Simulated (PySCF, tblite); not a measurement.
# C5H12BrPSi: geometry, infrared bands and NMR shifts

Aim: predict the infrared bands and NMR shifts of C5H12BrPSi (`C[C@@H]1C[Si@H](P)C[C@@H]1Br`).

Computed with tblite 0.8.0 and PySCF 2.14.0, with density-fitted response routines of our own, on a single molecule in the gas phase. Atoms are numbered from 0 throughout.

**1. The starting structure**

20 atoms, charge 0, multiplicity 1; geometry from: force field or distance geometry start.

Bonds of the start (Å): C0–C1 1.50, C1–C2 1.51, C2–Si3 1.85, Si3–P4 2.16, Si3–C5 1.88, C5–C6 1.52, C6–Br7 1.92, C6–C1 1.48, C0–H8 1.12, C0–H9 1.13, C0–H10 1.10, C1–H11 1.11, C2–H12 1.09, C2–H13 1.09, Si3–H14 1.45, P4–H15 1.47, P4–H16 1.46, C5–H17 1.09, C5–H18 1.12, C6–H19 1.11.

**2. Optimising the geometry with GFN2-xTB**

The job: settings as JSON, then the geometry in Å.

```
{"job": {"kind": "relax", "xc": "GFN2-xTB", "basis": "xTB"}, "charge": 0, "multiplicity": 1}
C     -2.221600    -0.085700     0.629700
C     -1.192700    -0.359400    -0.421100
C     -0.106800    -1.319400     0.008200
Si     1.433500    -0.313000    -0.215900
P      2.996300    -0.641700     1.245100
C      0.538800     1.331200    -0.044700
C     -0.633800     0.917100    -0.918900
Br    -1.922700     2.335000    -1.072600
H     -2.120500     0.967600     0.987500
H     -3.234700    -0.121800     0.134800
H     -2.215200    -0.763200     1.490300
H     -1.729800    -0.855000    -1.263100
H     -0.087800    -2.148200    -0.701100
H     -0.246600    -1.733000     1.011800
H      1.862700    -0.429200    -1.594500
H      3.829400     0.564400     1.271200
H      3.902300    -1.707600     0.818300
H      1.117800     2.156700    -0.463300
H      0.209700     1.497800     1.011300
H     -0.183600     0.718200    -1.916200
```

Run with:

```
OMP_NUM_THREADS=1 python probes_run.py task.json out
```

One launch serves the whole session: the jobs run in the order shown.

What it wrote:

```text
step      E/eV     max force
  0    -683.35208    2.403
  1    -683.68723    1.677
  2    -683.92062    1.170
  3    -684.07202    1.212
  4    -684.18915    0.792
  5    -684.22599    0.482
  6    -684.24446    0.450
  7    -684.26322    0.359
  8    -684.27790    0.284
  9    -684.29379    0.260
 10    -684.30408    0.244
 11    -684.31323    0.253
 12    -684.32428    0.265
 13    -684.33576    0.292
 14    -684.34455    0.212
 15    -684.35035    0.150
 16    -684.35368    0.110
 17    -684.35586    0.109
 18    -684.35770    0.094
 19    -684.35957    0.120
 20    -684.36227    0.128
 21    -684.36667    0.158
 22    -684.37302    0.243
 23    -684.38063    0.290
 24    -684.39009    0.252
 25    -684.40153    0.268
 26    -684.41356    0.261
 27    -684.42740    0.250
 28    -684.44032    0.269
 29    -684.45074    0.203
 30    -684.44981    0.483
 31    -684.46349    0.273
 32    -684.46941    0.186
 33    -684.47578    0.154
 34    -684.48430    0.157
 35    -684.48842    0.156
 36    -684.49255    0.139
 37    -684.49532    0.135
 38    -684.49831    0.153
 39    -684.50097    0.143
 40    -684.50393    0.107
 41    -684.50670    0.112
 42    -684.50837    0.109
 43    -684.51019    0.097
 44    -684.51206    0.106
 45    -684.51449    0.107
 46    -684.51715    0.121
 47    -684.51968    0.115
 48    -684.52198    0.139
 49    -684.52390    0.139
 50    -684.52638    0.117
 51    -684.52950    0.121
 52    -684.53373    0.152
 53    -684.53658    0.165
 54    -684.54090    0.158
 55    -684.54594    0.143
 56    -684.55164    0.141
 57    -684.55600    0.133
 58    -684.55896    0.119
 59    -684.56133    0.135
 60    -684.56424    0.148
 61    -684.56918    0.233
 62    -684.57466    0.249
 63    -684.57985    0.167
 64    -684.58372    0.120
 65    -684.58659    0.112
 66    -684.58938    0.106
 67    -684.59234    0.103
 68    -684.59500    0.094
 69    -684.59650    0.145
 70    -684.59804    0.072
 71    -684.59898    0.061
 72    -684.60008    0.062
 73    -684.60120    0.073
 74    -684.60271    0.098
 75    -684.60432    0.109
 76    -684.60623    0.119
 77    -684.60845    0.103
 78    -684.61096    0.111
 79    -684.61339    0.113
 80    -684.61527    0.083
 81    -684.61663    0.094
 82    -684.61788    0.091
 83    -684.61917    0.095
 84    -684.62040    0.085
 85    -684.62160    0.081
 86    -684.62287    0.074
 87    -684.62427    0.092
 88    -684.62566    0.109
 89    -684.62687    0.083
 90    -684.62790    0.091
 91    -684.62896    0.071
 92    -684.63010    0.101
 93    -684.63117    0.088
 94    -684.63198    0.070
 95    -684.63254    0.058
 96    -684.63297    0.043
 97    -684.63329    0.041
 98    -684.63353    0.038
 99    -684.63377    0.036
100    -684.63411    0.036
101    -684.63452    0.040
102    -684.63485    0.029
103    -684.63500    0.017
104    -684.63506    0.016
105    -684.63512    0.015
106    -684.63521    0.018
107    -684.63531    0.020
108    -684.63538    0.016
109    -684.63542    0.015
110    -684.63546    0.013
111    -684.63550    0.014
112    -684.63555    0.015
113    -684.63560    0.016
114    -684.63564    0.016
115    -684.63569    0.015
116    -684.63574    0.015
117    -684.63579    0.013
118    -684.63583    0.014
119    -684.63587    0.017
120    -684.63592    0.017
121    -684.63598    0.016
122    -684.63602    0.013
123    -684.63604    0.010
```

Step by step: (not every step is listed)

| step | energy from step 0 (eV) | largest force (eV/Å) |
| --- | --- | --- |
| 0 | 0.0000 | 2.4028 |
| 1 | -0.3351 | 1.6769 |
| 2 | -0.5685 | 1.1695 |
| 3 | -0.7199 | 1.2116 |
| 4 | -0.8371 | 0.7919 |
| 5 | -0.8739 | 0.4822 |
| 6 | -0.8924 | 0.4502 |
| 7 | -0.9111 | 0.3592 |
| 8 | -0.9258 | 0.2840 |
| 19 | -1.0075 | 0.1201 |
| 30 | -1.0977 | 0.4827 |
| 41 | -1.1546 | 0.1124 |
| 52 | -1.1816 | 0.1516 |
| 63 | -1.2278 | 0.1666 |
| 74 | -1.2506 | 0.0983 |
| 85 | -1.2695 | 0.0808 |
| 96 | -1.2809 | 0.0426 |
| 107 | -1.2832 | 0.0202 |
| 118 | -1.2838 | 0.0137 |
| 119 | -1.2838 | 0.0166 |
| 120 | -1.2838 | 0.0168 |
| 121 | -1.2839 | 0.0164 |
| 122 | -1.2839 | 0.0132 |
| 123 | -1.2840 | 0.0101 |

Close pairs (by a distance rule), those that changed most:

| bond | before (Å) | after (Å) | change (Å) |
| --- | --- | --- | --- |
| P4–H15 | 1.466 | 1.383 | -0.083 |
| P4–H16 | 1.463 | 1.383 | -0.079 |
| Si3–P4 | 2.164 | 2.240 | +0.075 |
| C2–Si3 | 1.854 | 1.913 | +0.059 |
| C6–Br7 | 1.922 | 1.973 | +0.051 |
| C1–C6 | 1.480 | 1.527 | +0.047 |
| C0–H9 | 1.128 | 1.088 | -0.040 |
| Si3–C5 | 1.880 | 1.912 | +0.032 |

The next job starts from the end point, and lists it.

**3. Infrared spectrum with GFN2-xTB**

The job: settings as JSON, then the geometry in Å.

```
{"job": {"kind": "ir", "xc": "GFN2-xTB", "basis": "xTB"}, "charge": 0, "multiplicity": 1}
C     -1.657024    -0.156333     1.017549
C     -1.251875    -0.390125    -0.433557
C     -0.058307    -1.350067    -0.503870
Si     1.466062    -0.230247    -0.219540
P      2.207706    -0.367609     1.889525
C      0.495296     1.392159    -0.503929
C     -0.781662     0.882194    -1.134715
Br    -2.189135     2.265268    -1.163476
H     -0.796684     0.134076     1.619374
H     -2.418338     0.617578     1.092152
H     -2.066741    -1.072857     1.436727
H     -2.112923    -0.800189    -0.974296
H     -0.010409    -1.816151    -1.488134
H     -0.175374    -2.150240     0.224891
H      2.460373    -0.427063    -1.289897
H      3.353049     0.373206     1.659666
H      2.866976    -1.566266     1.683026
H      0.991291     2.107202    -1.157459
H      0.281549     1.906455     0.433318
H     -0.608979     0.659686    -2.190390
```

What it wrote:

```text
mode    cm-1     km/mol
  1      58.3      1.48
  2      76.2      2.65
  3      88.9      7.33
  4     148.3      1.31
  5     162.2      2.65
  6     194.6      2.87
  7     230.9      2.42
  8     235.1      0.91
  9     296.7      0.17
 10     338.7      5.40
 11     433.5     12.96
 12     498.7     11.45
 13     568.9     14.64
 14     593.0    192.42
 15     595.9     92.12
 16     653.9      3.86
 17     682.3      3.49
 18     692.3     11.17
 19     743.4     79.36
 20     765.4     64.30
 21     788.7     34.97
 22     812.2    123.67
 23     857.5     10.54
 24     957.7     10.68
 25    1018.8      5.39
 26    1033.1     13.57
 27    1078.8      7.93
 28    1084.2     28.19
 29    1140.6      2.09
 30    1141.1     51.53
 31    1189.8     14.68
 32    1212.6      9.37
 33    1225.9      3.62
 34    1246.1     56.89
 35    1291.6      9.28
 36    1301.4      8.86
 37    1342.1      3.33
 38    1420.0     15.32
 39    1472.1      5.78
 40    1474.0      0.05
 41    1491.9      1.60
 42    1506.2      5.37
 43    2164.3    292.99
 44    2308.6     82.76
 45    2387.5    138.17
 46    2923.5     40.98
 47    2947.3     19.25
 48    2984.2     21.07
 49    2988.3     34.92
 50    3005.4      6.51
 51    3011.8     14.34
 52    3013.8     35.14
 53    3031.7     34.97
 54    3038.8     15.89
```

Which atoms move in the most intense modes:

| cm⁻¹ | km/mol | atoms |
| --- | --- | --- |
| 593 | 192.4 | H14 76 % |
| 596 | 92.1 | H14 83 % |
| 743 | 79.4 | Si3 28 %, C2 24 %, C5 23 % |
| 765 | 64.3 | H12 24 %, C2 22 %, H13 17 % |
| 812 | 123.7 | H17 22 %, C5 17 %, H18 13 %, C2 11 % |
| 2164 | 293.0 | H14 97 % |
| 2309 | 82.8 | H16 50 %, H15 47 % |
| 2388 | 138.2 | H15 50 %, H16 47 % |

**4. Nuclear shieldings: PBE0/pcSseg-1**

The job, as its differences from that of step 3:

```diff
@@ -1,2 +1,2 @@
-{"job": {"kind": "ir", "xc": "GFN2-xTB", "basis": "xTB"}, "charge": 0, "multiplicity": 1}
+{"job": {"kind": "nmr", "xc": "PBE0", "basis": "pcSseg-1"}, "charge": 0, "multiplicity": 1}
 C     -1.657024    -0.156333     1.017549
```

Level: GIAO PBE0/pcSseg-1 NMR shielding, non-relativistic, gas phase.

What it wrote:

```text
coarse grid: 75720 points
cycle   1  E = -3401.6059976504  dE = -4.496e-01  |g| = 7.900e-01  |ddm| = 4.089e+00
cycle   2  E = -3401.5969023712  dE =  9.095e-03  |g| = 5.770e-01  |ddm| = 8.489e-01
cycle   3  E = -3401.6549634036  dE = -5.806e-02  |g| = 1.767e-01  |ddm| = 6.376e-01
cycle   4  E = -3401.6625907582  dE = -7.627e-03  |g| = 4.010e-02  |ddm| = 2.240e-01
cycle   5  E = -3401.6629443879  dE = -3.536e-04  |g| = 1.497e-02  |ddm| = 5.947e-02
cycle   6  E = -3401.6629965430  dE = -5.216e-05  |g| = 2.305e-03  |ddm| = 1.590e-02
cycle   7  E = -3401.6629975137  dE = -9.707e-07  |g| = 8.533e-04  |ddm| = 3.257e-03
final grid: 157432 points
cycle   8  E = -3401.6630291608  dE = -7.241e-09  |g| = 1.113e-03  |ddm| = 3.568e-03
cycle   9  E = -3401.6630288501  dE =  3.107e-07  |g| = 1.581e-03  |ddm| = 2.713e-03
cycle  10  E = -3401.6630294755  dE = -6.254e-07  |g| = 1.451e-04  |ddm| = 1.577e-03
cycle  11  E = -3401.6630294811  dE = -5.614e-09  |g| = 1.647e-05  |ddm| = 1.895e-04
cycle  12  E = -3401.6630294812  dE = -5.912e-11  |g| = 7.297e-06  |ddm| = 3.081e-05
converged SCF energy = -3401.6630294812

GIAO shielding tensors (ppm)
atom      isotropic    diamagn.    paramagn.     s11        s22        s33       span
  0 C      167.801     247.674     -79.873    152.576    166.115    184.712     32.136
  1 C      141.965     248.399    -106.434    117.307    149.111    159.476     42.169
  2 C      167.559     251.991     -84.432    154.043    157.822    190.812     36.769
  3 Si     362.391     879.595    -517.204    320.881    378.590    387.702     66.821
  4 P      616.989     966.453    -349.464    562.017    617.504    671.446    109.429
  5 C      163.206     252.159     -88.953    137.438    158.587    193.592     56.154
  6 C      116.609     246.940    -130.331     72.563    117.093    160.170     87.607
  7 Br    2153.582    3122.508    -968.926   1626.642   1860.662   2973.441   1346.799
  8 H       30.546      30.298       0.248     25.134     31.119     35.386     10.252
  9 H       29.812      29.669       0.143     22.796     31.188     35.452     12.656
 10 H       30.834      30.028       0.806     26.596     27.621     38.284     11.689
 11 H       29.247      31.941      -2.694     24.654     27.754     35.334     10.680
 12 H       30.564      31.637      -1.073     25.232     27.588     38.871     13.639
 13 H       30.936      31.934      -0.998     27.218     28.280     37.311     10.093
 14 H       26.802      29.484      -2.682     22.649     24.746     33.010     10.361
 15 H       30.365      28.391       1.974     24.486     27.195     39.415     14.928
 16 H       30.502      28.614       1.888     24.706     27.392     39.408     14.703
 17 H       29.974      30.391      -0.417     24.527     29.223     36.172     11.645
 18 H       30.377      30.836      -0.459     26.233     30.573     34.324      8.091
 19 H       27.576      31.565      -3.989     21.564     29.385     31.778     10.213
```

It took 1.9 min on 1 thread of Intel Xeon at 2.70GHz, shared host; peak memory 1 GiB.

The references, computed at this level on geometries of the same kind, shield at (ppm): ¹H TMS 31.72, ¹³C TMS 186.9, ²⁹Si TMS 349.2, ³¹P H3PO4 318.4, ⁷⁹Br HBr 2622. Their shielding less the atom's gives the shift. The references are single molecules in the gas phase, so shifts against H2O, NH3, PH3, H3PO4 or CFCl3 are not on the usual liquid scales and can be off by tens of ppm. Atoms listed in one row are averaged.

| atoms | environment | σ (ppm) | δ (ppm) | δ scaled to CDCl3 |
| --- | --- | --- | --- | --- |
| C6 | sp3 CH bonded to Br | 116.6 | 70.3 | 51.9 |
| C1 | sp3 CH in a ring | 142.0 | 45.0 | 42.0 |
| C5 | sp3 CH2 bonded to Si | 163.2 | 23.7 | 21.2 |
| C2 | sp3 CH2 bonded to Si | 167.6 | 19.4 | 17.0 |
| C0 | methyl carbon | 167.8 | 19.1 | 16.8 |
| H14 | hydrogen on a silicon bonded to 2 C, P, in a 5-membered ring | 26.80 | 4.92 | – |
| H19 | hydrogen on an sp3 CH bonded to Br | 27.58 | 4.14 | 4.01 |
| H11 | hydrogen on an sp3 CH in a ring | 29.25 | 2.47 | 2.43 |
| H17 | hydrogen on an sp3 CH2 bonded to Si | 29.97 | 1.74 | 1.75 |
| H18 | hydrogen on an sp3 CH2 bonded to Si | 30.38 | 1.34 | 1.37 |
| H8, H9, H10 | hydrogen on a methyl carbon | 30.40 | 1.32 | 1.35 |
| H15, H16 | hydrogen on a phosphorus bonded to Si | 30.43 | 1.28 | – |
| H12 | hydrogen on an sp3 CH2 bonded to Si | 30.56 | 1.15 | 1.19 |
| H13 | hydrogen on an sp3 CH2 bonded to Si | 30.94 | 0.78 | 0.84 |
| Si3 | silicon bonded to 2 C, P, H, in a 5-membered ring | 362.4 | -13.2 | – |
| P4 | phosphorus bonded to Si, 2 H | 617.0 | -298.6 | – |
| Br7 | bromine bonded to C | 2154 | 468 | – |

The scaled column applies a straight-line fit of computed shieldings to shifts measured in CDCl3, with any fitted terms for Cl, Br or S neighbours (root-mean-square error 0.16 ppm for H, 1.9 ppm for C).

Charges from the same density, by scheme (e):

| atoms | Mulliken | IAO | Hirshfeld | ESP fit |
| --- | --- | --- | --- | --- |
| C0 | -0.21 | -0.42 | -0.13 | -0.38 |
| C1 | -0.28 | -0.09 | -0.03 | 0.32 |
| C2 | -0.44 | -0.53 | -0.16 | -0.38 |
| Si3 | 0.52 | 0.70 | 0.31 | 0.41 |
| P4 | -0.19 | -0.10 | 0.00 | -0.33 |
| C5 | -0.40 | -0.54 | -0.17 | -0.10 |
| C6 | -0.23 | -0.12 | 0.00 | -0.57 |
| Br7 | -0.14 | -0.11 | -0.06 | -0.10 |

Mayer bond orders: C0–C1 1.02, C1–C2 1.00, C2–Si3 0.91, Si3–P4 1.09, Si3–C5 0.89, C5–C6 0.99, C6–Br7 1.00, C6–C1 0.96.

Ring of atoms C1, C2, Si3, C5, C6: NICS(0) -6.1, NICS(1) -4.4, NICS(1)zz -3.1 ppm (means of both faces).

**5. Outcome**

| quantity | value |
| --- | --- |
| strongest single infrared mode (GFN2-xTB) | 2164 cm⁻¹, 293 km/mol |
| zero-point energy (GFN2-xTB) | 97.1 kcal/mol |
| ¹³C shifts against TMS (PBE0/pcSseg-1) | 70.3, 45.0, 23.7, 19.4, 19.1 ppm |
| ¹H shifts against TMS (PBE0/pcSseg-1, means over atoms taken as alike) | 4.92, 4.14, 2.47, 1.74, 1.34, 1.32, 1.28, 1.15, 0.78 ppm |
| ²⁹Si shifts against TMS (PBE0/pcSseg-1) | -13.2 ppm |
| ³¹P shifts against H3PO4 (PBE0/pcSseg-1) | -298.6 ppm |
| ⁷⁹Br shifts against HBr (PBE0/pcSseg-1) | 468 ppm |

In words: Over 123 steps the energy fell by 1.284 eV; of the close pairs, P4–H15 changed most, 1.466 to 1.383 Å. No mode is imaginary among the 54: a minimum at this level. The strongest single mode, at 2164 cm⁻¹, moves mainly H14. GFN2-xTB is a fitted tight-binding method: band positions and strengths are rough. Its intensities can rank the bands wrongly. C6 stands next to heavy halogen, whose spin-orbit shielding this run leaves out, so the computed shift lies too far downfield, most of all for carbon beside Br or I. At PBE0/pcSseg-1: The largest span, 1347 ppm, is at Br7, where the paramagnetic term is -969 ppm. Spin-orbit coupling is left out, which matters for shieldings and couplings at and beside the heavy atoms.
